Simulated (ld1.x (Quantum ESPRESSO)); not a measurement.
# Pseudopotential generation for Hf: TM, PBE, part 2 of 2

Task: generate the file, and judge it by its errors in other configurations, its logarithmic derivatives, its ghosts and its cutoff.

ld1.x (Quantum ESPRESSO) 7.5; PBE, scalar-relativistic. Earlier steps stand in the parts before.

## Step 3: Configuration tests

The input, Hf.test.in:

```
 &input
   title='Hf', zed=72., rel=1, dft='PBE', iswitch=2,
   config='[Xe] 4f14 5d2 6s1.5 6p0'
 /
 &test
   file_pseudo='Hf.UPF', nconf=8,
   configts(1)='5d2 6s1.5 6p0',
   configts(2)='5d2 6s2 6p0',
   configts(3)='5d2 6s1 6p0',
   configts(4)='5d2 6s0 6p0',
   configts(5)='5d1 6s0 6p0',
   configts(6)='5d1 6s2 6p1',
   configts(7)='5d2 6s1 6p1',
   configts(8)='5d3 6s0 6p0'
 /
```

On the command line:

```console
ld1.x < Hf.test.in > Hf.test.out
```

Hf.test.out, the pseudopotential blocks, each with the warnings that came before it:

```text
     ---------------------- Testing the pseudopotential ----------------------

     Hf
     scalar relativistic calculation

     atomic number is 72.00   valence charge is  4.00
     dft =PBE   lsd =0 sic =0 latt =0  beta=0.20 tr2=1.0E-14
     mesh =1271 r(mesh) =  99.31870 xmin = -7.00 dx = 0.01250

     n l     nl             e AE (Ry)        e PS (Ry)    De AE-PS (Ry)
     3 2     5D   1( 2.00)       -0.42688       -0.42688       -0.00000
     1 0     6S   1( 1.50)       -0.58420       -0.58419       -0.00001
     2 1     6P   1( 0.00)       -0.27724       -0.27724       -0.00000

     eps = 3.9E-15  iter =  4

     Etot =  -30156.203808 Ry,  -15078.101904 Ha, -410296.054760 eV
     Etotps =   -42.922529 Ry,     -21.461265 Ha,    -583.990760 eV

     Ekin =       6.927418 Ry,       3.463709 Ha,      94.252317 eV
     Encl =     -11.001259 Ry,      -5.500630 Ha,    -149.679757 eV
     Ehrt =       4.000201 Ry,       2.000100 Ha,      54.425501 eV
     Ecxc =     -40.038999 Ry,     -20.019499 Ha,    -544.758331 eV
     (Ecc =     -37.414799 Ry,     -18.707400 Ha,    -509.054275 eV)
     Epseu=      -2.809889 Ry,      -1.404945 Ha,     -38.230490 eV

     ---------------------- End of pseudopotential test ----------------------

     BEWARE! Errors in PS-KS equations
     Warning: n=1, l=0 expected 0 nodes, found 2
     Warning: n=2, l=1 expected 0 nodes, found 2
     Warning: n=3, l=2 expected 0 nodes, found 1
     ---------------------- Testing the pseudopotential ----------------------

     Hf
     scalar relativistic calculation

     atomic number is 72.00   valence charge is  4.00
     dft =PBE   lsd =0 sic =0 latt =0  beta=0.20 tr2=1.0E-14
     mesh =1271 r(mesh) =  99.31870 xmin = -7.00 dx = 0.01250

     n l     nl             e AE (Ry)        e PS (Ry)    De AE-PS (Ry)
     3 2     5D   1( 2.00)       -0.19761       -0.03616       -0.16146  !
     1 0     6S   1( 2.00)       -0.37544       -0.45606        0.08062  !
     2 1     6P   1( 0.00)       -0.10262       -0.10262        0.00000

     eps = 1.3E-17  iter = 26

     Etot =  -30156.442974 Ry,  -15078.221487 Ha, -410299.308785 eV
     Etotps =   -38.399237 Ry,     -19.199618 Ha,    -522.448231 eV
     dEtot_ae =      -0.239166 Ry
     dEtot_ps =       4.523292 Ry,   Delta E=      -4.762459 Ry

     Ekin =      -0.984438 Ry,      -0.492219 Ha,     -13.393956 eV
     Encl =       0.000000 Ry,       0.000000 Ha,       0.000000 eV
     Ehrt =       0.000000 Ry,       0.000000 Ha,       0.000000 eV
     Ecxc =     -37.414799 Ry,     -18.707400 Ha,    -509.054275 eV
     (Ecc =     -37.414799 Ry,     -18.707400 Ha,    -509.054275 eV)

     ---------------------- End of pseudopotential test ----------------------

     ---------------------- Testing the pseudopotential ----------------------

     Hf
     scalar relativistic calculation

     atomic number is 72.00   valence charge is  4.00
     dft =PBE   lsd =0 sic =0 latt =0  beta=0.20 tr2=1.0E-14
     mesh =1271 r(mesh) =  99.31870 xmin = -7.00 dx = 0.01250

     n l     nl             e AE (Ry)        e PS (Ry)    De AE-PS (Ry)
     3 2     5D   1( 2.00)       -0.67663       -0.67525       -0.00138
     1 0     6S   1( 1.00)       -0.80664       -0.80773        0.00110
     2 1     6P   1( 0.00)       -0.46737       -0.46715       -0.00022

     eps = 6.5E-17  iter =  9

     Etot =  -30155.856735 Ry,  -15077.928367 Ha, -410291.332597 eV
     Etotps =   -42.575122 Ry,     -21.287561 Ha,    -579.264042 eV
     dEtot_ae =       0.347073 Ry
     dEtot_ps =       0.347407 Ry,   Delta E=      -0.000335 Ry

     Ekin =       6.707918 Ry,       3.353959 Ha,      91.265868 eV
     Encl =      -9.931893 Ry,      -4.965947 Ha,    -135.130294 eV
     Ehrt =       3.168884 Ry,       1.584442 Ha,      43.114863 eV
     Ecxc =     -39.865630 Ry,     -19.932815 Ha,    -542.399526 eV
     (Ecc =     -37.414799 Ry,     -18.707400 Ha,    -509.054275 eV)
     Epseu=      -2.654400 Ry,      -1.327200 Ha,     -36.114953 eV

     ---------------------- End of pseudopotential test ----------------------

     ---------------------- Testing the pseudopotential ----------------------

     Hf
     scalar relativistic calculation

     atomic number is 72.00   valence charge is  4.00
     dft =PBE   lsd =0 sic =0 latt =0  beta=0.20 tr2=1.0E-14
     mesh =1271 r(mesh) =  99.31870 xmin = -7.00 dx = 0.01250

     n l     nl             e AE (Ry)        e PS (Ry)    De AE-PS (Ry)
     3 2     5D   1( 2.00)       -1.22774       -1.23494        0.00720  !
     1 0     6S   1( 0.00)       -1.28626       -1.31098        0.02472  !
     2 1     6P   1( 0.00)       -0.88327       -0.88697        0.00371

     eps = 8.9E-16  iter =  5

     Etot =  -30154.814546 Ry,  -15077.407273 Ha, -410277.152887 eV
     Etotps =   -41.524877 Ry,     -20.762438 Ha,    -564.974727 eV
     dEtot_ae =       1.389262 Ry
     dEtot_ps =       1.397653 Ry,   Delta E=      -0.008391 Ry

     Ekin =       5.628053 Ry,       2.814027 Ha,      76.573568 eV
     Encl =      -7.500564 Ry,      -3.750282 Ha,    -102.050372 eV
     Ehrt =       1.717193 Ry,       0.858597 Ha,      23.363604 eV
     Ecxc =     -39.410657 Ry,     -19.705328 Ha,    -536.209302 eV
     (Ecc =     -37.414799 Ry,     -18.707400 Ha,    -509.054275 eV)
     Epseu=      -1.958902 Ry,      -0.979451 Ha,     -26.652224 eV

     ---------------------- End of pseudopotential test ----------------------

     ---------------------- Testing the pseudopotential ----------------------

     Hf
     scalar relativistic calculation

     atomic number is 72.00   valence charge is  4.00
     dft =PBE   lsd =0 sic =0 latt =0  beta=0.20 tr2=1.0E-14
     mesh =1271 r(mesh) =  99.31870 xmin = -7.00 dx = 0.01250

     n l     nl             e AE (Ry)        e PS (Ry)    De AE-PS (Ry)
     3 2     5D   1( 1.00)       -1.99375       -2.03620        0.04245  !
     1 0     6S   1( 0.00)       -1.90796       -2.05378        0.14581  !
     2 1     6P   1( 0.00)       -1.41859       -1.44704        0.02845  !

     eps = 4.2E-15  iter =  5

     Etot =  -30153.212710 Ry,  -15076.606355 Ha, -410255.358809 eV
     Etotps =   -39.899996 Ry,     -19.949998 Ha,    -542.867097 eV
     dEtot_ae =       2.991097 Ry
     dEtot_ps =       3.022533 Ry,   Delta E=      -0.031436 Ry

     Ekin =       3.250081 Ry,       1.625041 Ha,      44.219610 eV
     Encl =      -3.936947 Ry,      -1.968474 Ha,     -53.564897 eV
     Ehrt =       0.469822 Ry,       0.234911 Ha,       6.392256 eV
     Ecxc =     -38.511861 Ry,     -19.255930 Ha,    -523.980556 eV
     (Ecc =     -37.414799 Ry,     -18.707400 Ha,    -509.054275 eV)
     Epseu=      -1.171091 Ry,      -0.585546 Ha,     -15.933510 eV

     ---------------------- End of pseudopotential test ----------------------

     ---------------------- Testing the pseudopotential ----------------------

     Hf
     scalar relativistic calculation

     atomic number is 72.00   valence charge is  4.00
     dft =PBE   lsd =0 sic =0 latt =0  beta=0.20 tr2=1.0E-14
     mesh =1271 r(mesh) =  99.31870 xmin = -7.00 dx = 0.01250

     n l     nl             e AE (Ry)        e PS (Ry)    De AE-PS (Ry)
     3 2     5D   1( 1.00)       -0.36520       -0.37666        0.01146  !
     1 0     6S   1( 2.00)       -0.48190       -0.47989       -0.00201
     2 1     6P   1( 1.00)       -0.16809       -0.16636       -0.00173

     eps = 8.5E-15  iter = 12

     Etot =  -30156.298773 Ry,  -15078.149386 Ha, -410297.346824 eV
     Etotps =   -43.010959 Ry,     -21.505480 Ha,    -585.193911 eV
     dEtot_ae =      -0.094965 Ry
     dEtot_ps =      -0.088430 Ry,   Delta E=      -0.006535 Ry

     Ekin =       6.040765 Ry,       3.020382 Ha,      82.188790 eV
     Encl =     -10.990820 Ry,      -5.495410 Ha,    -149.537729 eV
     Ehrt =       4.375126 Ry,       2.187563 Ha,      59.526627 eV
     Ecxc =     -39.872164 Ry,     -19.936082 Ha,    -542.488432 eV
     (Ecc =     -37.414799 Ry,     -18.707400 Ha,    -509.054275 eV)
     Epseu=      -2.563865 Ry,      -1.281933 Ha,     -34.883166 eV

     ---------------------- End of pseudopotential test ----------------------

     ---------------------- Testing the pseudopotential ----------------------

     Hf
     scalar relativistic calculation

     atomic number is 72.00   valence charge is  4.00
     dft =PBE   lsd =0 sic =0 latt =0  beta=0.20 tr2=1.0E-14
     mesh =1271 r(mesh) =  99.31870 xmin = -7.00 dx = 0.01250

     n l     nl             e AE (Ry)        e PS (Ry)    De AE-PS (Ry)
     3 2     5D   1( 2.00)       -0.28503       -0.28634        0.00131
     1 0     6S   1( 1.00)       -0.44109       -0.44307        0.00198
     2 1     6P   1( 1.00)       -0.15157       -0.15067       -0.00091

     eps = 8.6E-15  iter = 10

     Etot =  -30156.161789 Ry,  -15078.080895 Ha, -410295.483069 eV
     Etotps =   -42.879535 Ry,     -21.439768 Ha,    -583.405798 eV
     dEtot_ae =       0.042018 Ry
     dEtot_ps =       0.042994 Ry,   Delta E=      -0.000975 Ry

     Ekin =       6.509775 Ry,       3.254888 Ha,      88.570005 eV
     Encl =     -11.535705 Ry,      -5.767852 Ha,    -156.951260 eV
     Ehrt =       4.546212 Ry,       2.273106 Ha,      61.854366 eV
     Ecxc =     -40.054595 Ry,     -20.027297 Ha,    -544.970522 eV
     (Ecc =     -37.414799 Ry,     -18.707400 Ha,    -509.054275 eV)
     Epseu=      -2.345223 Ry,      -1.172612 Ha,     -31.908387 eV

     ---------------------- End of pseudopotential test ----------------------

     ---------------------- Testing the pseudopotential ----------------------

     Hf
     scalar relativistic calculation

     atomic number is 72.00   valence charge is  4.00
     dft =PBE   lsd =0 sic =0 latt =0  beta=0.20 tr2=1.0E-14
     mesh =1271 r(mesh) =  99.31870 xmin = -7.00 dx = 0.01250

     n l     nl             e AE (Ry)        e PS (Ry)    De AE-PS (Ry)
     3 2     5D   1( 3.00)       -0.58497       -0.58099       -0.00398
     1 0     6S   1( 0.00)       -0.75012       -0.75874        0.00862  !
     2 1     6P   1( 0.00)       -0.43199       -0.43494        0.00295

     eps = 5.7E-15  iter = 12

     Etot =  -30155.708766 Ry,  -15077.854383 Ha, -410289.319378 eV
     Etotps =   -42.418896 Ry,     -21.209448 Ha,    -577.138481 eV
     dEtot_ae =       0.495041 Ry
     dEtot_ps =       0.503633 Ry,   Delta E=      -0.008592 Ry

     Ekin =       7.055457 Ry,       3.527728 Ha,      95.994378 eV
     Encl =     -10.481760 Ry,      -5.240880 Ha,    -142.611609 eV
     Ehrt =       3.419356 Ry,       1.709678 Ha,      46.522705 eV
     Ecxc =     -40.057095 Ry,     -20.028547 Ha,    -545.004539 eV
     (Ecc =     -37.414799 Ry,     -18.707400 Ha,    -509.054275 eV)
     Epseu=      -2.354854 Ry,      -1.177427 Ha,     -32.039416 eV

     ---------------------- End of pseudopotential test ----------------------
```

1 test gave no usable energy difference (5d2 6s2 6p0).

Excitation and ionisation energies from 5d2 6s1.5 6p0, with the error of the potential.

```csv
valence configuration,charge,ΔE all-electron (eV),error AE − PS (meV)
5d2 6s1 6p0,+1,4.722,-4.6
5d2 6s0 6p0,+2,18.902,-114
5d1 6s0 6p0,+3,40.696,-428
5d1 6s2 6p1,0,-1.292,-89
5d2 6s1 6p1,0,0.572,-13
5d3 6s0 6p0,+1,6.735,-117
```

## Step 4: Scattering by logarithmic derivatives

Taken from the files of the generation run. The phase is arctan(r·u′/u) with u = r·R, unwrapped, with energies in Ry. A pole is an energy at which the radial function vanishes at the test radius. The pseudo phase is shifted by a multiple of π to meet the all-electron one at the reference energy. Levels narrower than the energy grid can be missing from the poles. The last column is the largest difference on the grid between −1 and +1 Ry.

```tsv
channel	radius (bohr)	reference (Ry)	poles AE	poles PS	window around the reference with phases within 0.05 rad (Ry)	largest difference near zero (rad)
s	3.55	-0.58	0.25, 4.92	0.02, 0.57	below 0.0	3.077
p	3.55	-0.28	-2.84, 1.20	0.77, 2.29	-2.8 to 0.4	0.112
d	3.55	-0.43	-0.20, 2.98	-0.20, 3.16	below 0.9	0.045
```

Phases (rad) along the scan:

| E (Ry) | s AE | s PS | p AE | p PS |
| --- | --- | --- | --- | --- |
| -3.00 | 1.377 | 1.377 | 1.363 | -1.754 |
| -2.52 | 1.350 | 1.349 | -1.762 | -1.775 |
| -2.04 | 1.306 | 1.304 | -1.799 | -1.806 |
| -1.56 | 1.219 | 1.216 | -1.849 | -1.856 |
| -1.08 | 0.952 | 0.945 | -1.942 | -1.950 |
| -0.60 | -0.701 | -0.701 | -2.202 | -2.207 |
| -0.12 | -1.438 | -1.466 | -3.479 | -3.487 |
| 0.36 | -1.598 | -4.630 | -4.430 | -4.473 |
| 0.84 | -1.693 | -4.770 | -4.637 | -4.750 |
| 1.32 | -1.800 | -4.851 | -4.732 | -6.821 |
| 1.80 | -2.026 | -4.951 | -4.804 | -7.752 |
| 2.28 | -3.068 | -5.161 | -4.886 | -7.852 |
| 2.76 | -4.269 | -6.043 | -5.037 | -7.915 |
| 3.24 | -4.513 | -7.326 | -5.607 | -7.980 |
| 3.72 | -4.607 | -7.614 | -7.230 | -8.087 |
| 4.20 | -4.660 | -7.719 | -7.609 | -8.421 |
| 4.68 | -4.697 | -7.775 | -7.724 | -10.185 |

## Step 5: Cutoff and ghost test in a Bessel basis

A separate test, outside the generator: the pseudo-atom's Hamiltonian at the reference potential is diagonalised in spherical Bessel functions j_l(qr) that vanish at 20 bohr, with q² up to the cutoff.

All-electron valence levels (Ry): 6s -0.5842, 6p -0.2772, 5d -0.4269. The lowest levels of each channel (Ry) by cutoff; the last column sums, over occupied levels, occupation times the distance from the level at 400 Ry. A positive value at high cutoff is not a bound level.

| cutoff (Ry) | s #1 | s #2 | p #1 | d #1 | f #1 | Σ f·Δε (mRy) |
| --- | --- | --- | --- | --- | --- | --- |
| 8 | -3.1087 | -0.4591 | -0.2770 | -0.2632 | 0.0240 | 514.9 |
| 21 | -3.4171 | -0.4636 | -0.2772 | -0.4222 | 0.0240 | 190.3 |
| 45 | -4.0750 | -0.4748 | -0.2772 | -0.4268 | 0.0240 | 164.1 |
| 90 | -7.9563 | -0.5593 | -0.2772 | -0.4269 | 0.0240 | 37.3 |
| 140 | -8.5635 | -0.5802 | -0.2772 | -0.4269 | 0.0240 | 6.0 |
| 160 | -8.6248 | -0.5824 | -0.2772 | -0.4269 | 0.0240 | 2.6 |
| 230 | -8.6598 | -0.5837 | -0.2772 | -0.4269 | 0.0240 | 0.7 |
| 300 | -8.6666 | -0.5839 | -0.2772 | -0.4269 | 0.0240 | 0.3 |
| 400 | -8.6727 | -0.5842 | -0.2772 | -0.4269 | 0.0240 | 0.0 |

The sum stays within 10 mRy from 140 Ry and within 1 mRy from 230 Ry. The sum leaves out empty levels, which can need more. Ghost test: ghost state, bound below the all-electron valence or empty levels of the same l: s at -118.0 eV.

## Step 6: What came out

This closing draws on all 2 parts.

| quantity | value |
| --- | --- |
| cutoffs for 10 and 1 mRy, occupied levels | 140 Ry and 230 Ry |
| bound ghosts | s at -118.00 eV |
| largest test error (AE − PS) | -428 meV, for 5d1 6s0 6p0 (1 test unsolved) |
| largest phase difference near zero energy, channels read | 3.077 rad |

It has a bound ghost (s), a state that the atom doesn't have, and that rules the file out. By total energies transferability is poor: the largest error is 428 meV on 40.7 eV, for 5d1 6s0 6p0. Of the tests 1 gave no usable energy difference, which is a warning in itself. The potential is very hard: the looser tolerance needs 140 Ry. The slowest occupied level is 6s: taken alone it needs 230 Ry to come within 1 mRy, against 30 Ry for 5d. Of the channels read, s scatters worst near zero energy, by up to 3.08 rad. A step near π is an extra or missing state, not a misfit of shape. All of this concerns the isolated atom, not yet a solid.

Cost: the run behind this needed 2.4 s of wall time on one thread of Arm Neoverse V1. The machine was shared with other jobs.
